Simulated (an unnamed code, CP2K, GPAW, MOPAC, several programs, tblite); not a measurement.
**Many methods on one cell: AlBi2B (ordering on zincblende)**

An ordered 4-atom cell of AlBi2B on the zincblende lattice (R3m), relaxed with r2SCAN in the unnamed code, was computed with several methods. The symmetry is R3m (No. 160, trigonal); conventional cell a = 4.195 Å, c = 20.955 Å, 26.62 Å³ an atom. B has 4 Bi at 2.39–2.53 Å; Al has 4 Bi at 2.66–2.77 Å; Bi has 3 B at 2.53 Å and 1 Al at 2.77 Å; Bi has 1 B at 2.39 Å and 3 Al at 2.66 Å. Values at 0 K without nuclear motion; spin polarisation is off, and the phase may be a hypothetical one.

```cif
data_structure
_symmetry_space_group_name_H-M 'P 1'
_symmetry_Int_Tables_number 1
_cell_length_a 7.3931
_cell_length_b 7.3931
_cell_length_c 7.3931
_cell_angle_alpha 32.966
_cell_angle_beta 32.966
_cell_angle_gamma 32.966
_cell_volume 106.47
loop_
_atom_site_label
_atom_site_type_symbol
_atom_site_fract_x
_atom_site_fract_y
_atom_site_fract_z
_atom_site_occupancy
B1 B 0.99901 0.99901 0.99901 1
Al1 Al 0.49900 0.49900 0.49900 1
Bi1 Bi 0.36692 0.36692 0.36692 1
Bi2 Bi 0.88507 0.88507 0.88507 1
```

Gaps and times are for a single point on this cell; volume and bulk modulus come from each method's own relaxation or energy curve at fixed shape, which is too stiff where a cell has free coordinates or axes. Times are rough, from shared hosts (Intel Xeon Platinum 8488C), and each method has its own mesh and cell size. A double dagger marks a value from a curve with shape and coordinates held. PM7 (MOPAC): levels, charges or heat of formation failed a check of plausibility, so no values are given. PM7 (MOPAC), GFN1-xTB (tblite), GFN2-xTB (tblite) treat a cluster of cells at its zone centre, which samples few k points: where these miss a band edge, the gap comes out too large for that reason alone. Gaps from k meshes are read at a limited set of points (mesh, symmetry points, PBE's band edges), so each method's own least gap may be somewhat smaller. xTB and the PM methods were fitted mostly to molecules, and can miss a solid's gap by electronvolts. Minimal bases can be far off for gaps. d marks a direct gap, i an indirect one (no mark: not told apart), a dash a value that wasn't computed or didn't pass its checks.

| method | kind | gap (eV) | own volume (Å³/atom) | bulk modulus (GPa) | atoms computed | processor time |
| --- | --- | --- | --- | --- | --- | --- |
| light PBE (260 eV and a coarse mesh) | light plane-wave | overlap 0.41 | – | – | 4 | 1.9 s |
| GFN1-xTB (tblite) | tight binding | 0 | 27.45‡ | 58‡ | 108 | – |
| GFN2-xTB (tblite) | tight binding | 0.22 | 25.87‡ | 72‡ | 108 | – |
| PBE | semilocal | overlap 0.38 | 27.22 | 50‡ | 4 | 13 s |
| PBE/single zeta (GPAW) | small basis | overlap 0.48 | – | – | 4 | – |
| r2SCAN | semilocal | overlap 0.41 | 26.62 | 56‡ | 4 | 27 s |
| PBE/SZV (CP2K) | small basis | overlap 0.21 | 27.73‡ | 53‡ | 4 | – |
| PBE/DZVP (CP2K) | small basis | overlap 0.38 | 27.47‡ | 50‡ | 4 | – |
| PM7 (MOPAC) | semi-empirical | – | – | – | 108 | – |

Volumes against r2SCAN's: PBE +2.3 %.

With PBE and r2SCAN the bands overlap or touch, or nearly. Semilocal functionals can close a real gap, so this doesn't show a metal; small gaps of other methods may in turn close between the points read or with spin-orbit coupling, and the solid may be a semimetal.

Spin-orbit coupling is left out; in compounds of Pb, Bi, Tl or Hg it can lower a gap by up to about 1 eV, split its edges or invert the bands.
